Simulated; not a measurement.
# C2H7NSi (SMILES C=N[SiH2]C) at B2PLYP/6-31G(d) (spherical functions)

Aim: the vertical ionisation energy of C2H7NSi at B2PLYP/6-31G* (spherical functions), from 2 runs. 

Program for the calculation: unnamed code.

63 further runs of the same task are left out: 63 set aside as unsound or not needed. Runs told in other sessions of the task aren't counted.

**1. Starting point**

The species is C2H7NSi (11 atoms), meant as a singlet with charge 0. As SMILES, `C=N[SiH2]C`. The coordinates come from a PBE0-D4/def2-TZVP relaxation. This is one conformer, not always the lowest.

Bond lengths: C1–N2 1.257 Å, N2–Si3 1.747 Å, Si3–C4 1.862 Å, C1–H5 1.097 Å, C1–H6 1.103 Å, Si3–H7 1.497 Å, Si3–H8 1.486 Å, C4–H9 1.092 Å, C4–H10 1.093 Å, C4–H11 1.092 Å. Some angles: C1–N2–Si3 124.0°, N2–Si3–C4 108.8°, N2–C1–H5 120.4°, N2–C1–H6 124.2°, N2–Si3–H7 110.9°, N2–Si3–H8 106.9°, C4–Si3–H7 110.6°, C4–Si3–H8 110.8°, Si3–C4–H9 110.4°, Si3–C4–H10 110.6°.

**2. The energy at B2PLYP/6-31G(d) (spherical functions)**

Input file run.yaml:

```yaml
crystal:
  periodic: [false, false, false]
  atoms:
    - symbol: C
      position_ang: [-0.763200, 2.027200, 0.389900]
    - symbol: N
      position_ang: [-0.749500, 1.001600, -0.336400]
    - symbol: Si
      position_ang: [-0.379200, -0.602800, 0.247400]
    - symbol: C
      position_ang: [1.068600, -1.271000, -0.713200]
    - symbol: H
      position_ang: [-0.997700, 3.009000, -0.039500]
    - symbol: H
      position_ang: [-0.550300, 2.023600, 1.471900]
    - symbol: H
      position_ang: [-0.075100, -0.581600, 1.713400]
    - symbol: H
      position_ang: [-1.590400, -1.434700, 0.023400]
    - symbol: H
      position_ang: [0.849500, -1.270200, -1.783000]
    - symbol: H
      position_ang: [1.292800, -2.296000, -0.407900]
    - symbol: H
      position_ang: [1.959900, -0.662200, -0.545500]
basis:
  gaussian:
    orbitals: 6-31G_st_-spherical.json
hamiltonian:
  xc: {name: B2PLYP}
accuracy: high
output: {orbitals: {seedname: orbitals}}
correlation:
  frozen_orbitals: {C: 1, H: 0, "N": 1, Si: 5}
```

The basis set 6-31G* is read from a file made from the Basis Set Exchange's data (not shown).

Started as:

```sh
dft run run.yaml --threads 1 --pin off --max-ram 3480MiB --events-out events.jsonl --progress --plain --runs-dir runs
```

The program printed:

```text
Warning: RAYON_NUM_THREADS=1 ignored (pool sized by the plan → 1); use --threads N
Functional definition: B2PLYP
  name "B2PLYP"
  parameter a = 0.53
  parameter c = 0.27
  exchange = (1 - a)*b88_x + a*exact_x
  correlation = (1 - c)*lyp_c + c*(mp2_os + mp2_ss)
1802 factors; integrals over basis functions are off by at most 3.9e-9 eV
mean field evaluation 1: about -11537.9665 eV, gradient 4.5e1 eV
mean field evaluation 2: about -11538.0416 eV, gradient 4.5e1 eV
mean field evaluation 4: about -11542.3762 eV, gradient 7.2e0 eV
mean field evaluation 8: about -11542.4980 eV, gradient 2.5e-1 eV
mean field evaluation 16: about -11542.4983 eV, gradient 7.8e-6 eV
mean field -11542.49825203 eV, -424.1789869758 hartree, gradient 7.2e-8 eV, S^2 0.000000; 0 other end points of the search recorded, 0 dependent functions left out
8 core orbitals not correlated: weight in the atoms' cores, before any rotation towards them, 1.000 or more for the frozen orbitals, at most 0.000 for the correlated occupied ones
reference -11542.49827744 eV, -424.1789879097 hartree; 12, 12 occupied and 54, 54 virtual orbitals, 1802 factors
second order -16.49293288 eV of doubles, -0.00000000 eV of singles
Total energy: -11546.95136932 eV, -424.3426360178 hartree
```

It took 10 s on 1 thread of Arm Neoverse V1, shared host; peak memory 0.24 GiB.

**3. The doublet cation at the same level**

Input file input.yaml:

```yaml
crystal:
  periodic: [false, false, false]
  atoms:
    - symbol: C
      position_ang: [-0.763200, 2.027200, 0.389900]
    - symbol: N
      position_ang: [-0.749500, 1.001600, -0.336400]
    - symbol: Si
      position_ang: [-0.379200, -0.602800, 0.247400]
    - symbol: C
      position_ang: [1.068600, -1.271000, -0.713200]
    - symbol: H
      position_ang: [-0.997700, 3.009000, -0.039500]
    - symbol: H
      position_ang: [-0.550300, 2.023600, 1.471900]
    - symbol: H
      position_ang: [-0.075100, -0.581600, 1.713400]
    - symbol: H
      position_ang: [-1.590400, -1.434700, 0.023400]
    - symbol: H
      position_ang: [0.849500, -1.270200, -1.783000]
    - symbol: H
      position_ang: [1.292800, -2.296000, -0.407900]
    - symbol: H
      position_ang: [1.959900, -0.662200, -0.545500]
basis:
  gaussian:
    orbitals: 6-31G_st_-spherical.json
total_charge: 1
magnetization:
  spin_polarized: true
  initial_magnetization: 1
hamiltonian:
  xc: {name: B2PLYP}
correlation:
  frozen_orbitals: {C: 1, H: 0, "N": 1, Si: 5}
accuracy: high
output:
  orbitals: {seedname: orbitals}
```

The basis set 6-31G* is read from a file made from the Basis Set Exchange's data (not shown).

Started as:

```sh
dft run input.yaml --threads 1 --pin off --max-ram 3480MiB --events-out events.jsonl --progress --plain --runs-dir runs
```

The program printed:

```text
Warning: RAYON_NUM_THREADS=1 ignored (pool sized by the plan → 1); use --threads N
[... 6 set-up lines as earlier in the session ...]
1802 factors; integrals over basis functions are off by at most 3.9e-9 eV
mean field evaluation 1: about -11524.4887 eV, gradient 4.2e1 eV
mean field evaluation 2: about -11524.5782 eV, gradient 4.2e1 eV
mean field evaluation 4: about -11533.1634 eV, gradient 7.5e0 eV
mean field evaluation 8: about -11533.6443 eV, gradient 5.6e-1 eV
mean field evaluation 16: about -11533.6588 eV, gradient 6.9e-3 eV
mean field evaluation 32: about -11533.6588 eV, gradient 7.6e-7 eV
mean field -11533.65880021 eV, -423.8541431130 hartree, gradient 7.5e-8 eV, S^2 0.774539; 0 other end points of the search recorded, 0 dependent functions left out
8 core orbitals not correlated: weight in the atoms' cores, before any rotation towards them, 1.000 or more for the frozen orbitals, at most 0.000 for the correlated occupied ones
reference -11533.65882506 eV, -423.8541440262 hartree; 12, 11 occupied and 54, 55 virtual orbitals, 1802 factors
second order -15.46268797 eV of doubles, -0.00000000 eV of singles
Total energy: -11537.83375081 eV, -424.0075697177 hartree
```

Wall time 17 s (1 thread of Arm Neoverse V1, shared host); peak memory 0.35 GiB.

**4. What came out**

Level: B2PLYP/6-31G* (spherical functions), 8 core orbitals frozen.

```
                                                                quantity          value
                                           singlet C2H7NSi: total energy  -424.34264 Eh
                      singlet C2H7NSi: HOMO energy (SCF part's orbitals)       -8.19 eV
                      singlet C2H7NSi: LUMO energy (SCF part's orbitals)        1.25 eV
                    singlet C2H7NSi: HOMO–LUMO gap (SCF part's orbitals)        9.44 eV
                                            doublet cation: total energy  -424.00757 Eh
doublet cation: HOMO energy (SCF part's orbitals) (highest over α and β)      -15.03 eV
 doublet cation: LUMO energy (SCF part's orbitals) (lowest over α and β)       -9.50 eV
                                                    doublet cation: ⟨S²⟩          0.775
                      vertical ionisation energy (to the doublet cation)       9.118 eV
```

What this shows: The vertical ionisation energy comes to 9.12 eV (880 kJ/mol). −ε(HOMO) before ionisation, 8.19 eV, is 0.92 eV below this ionisation energy.
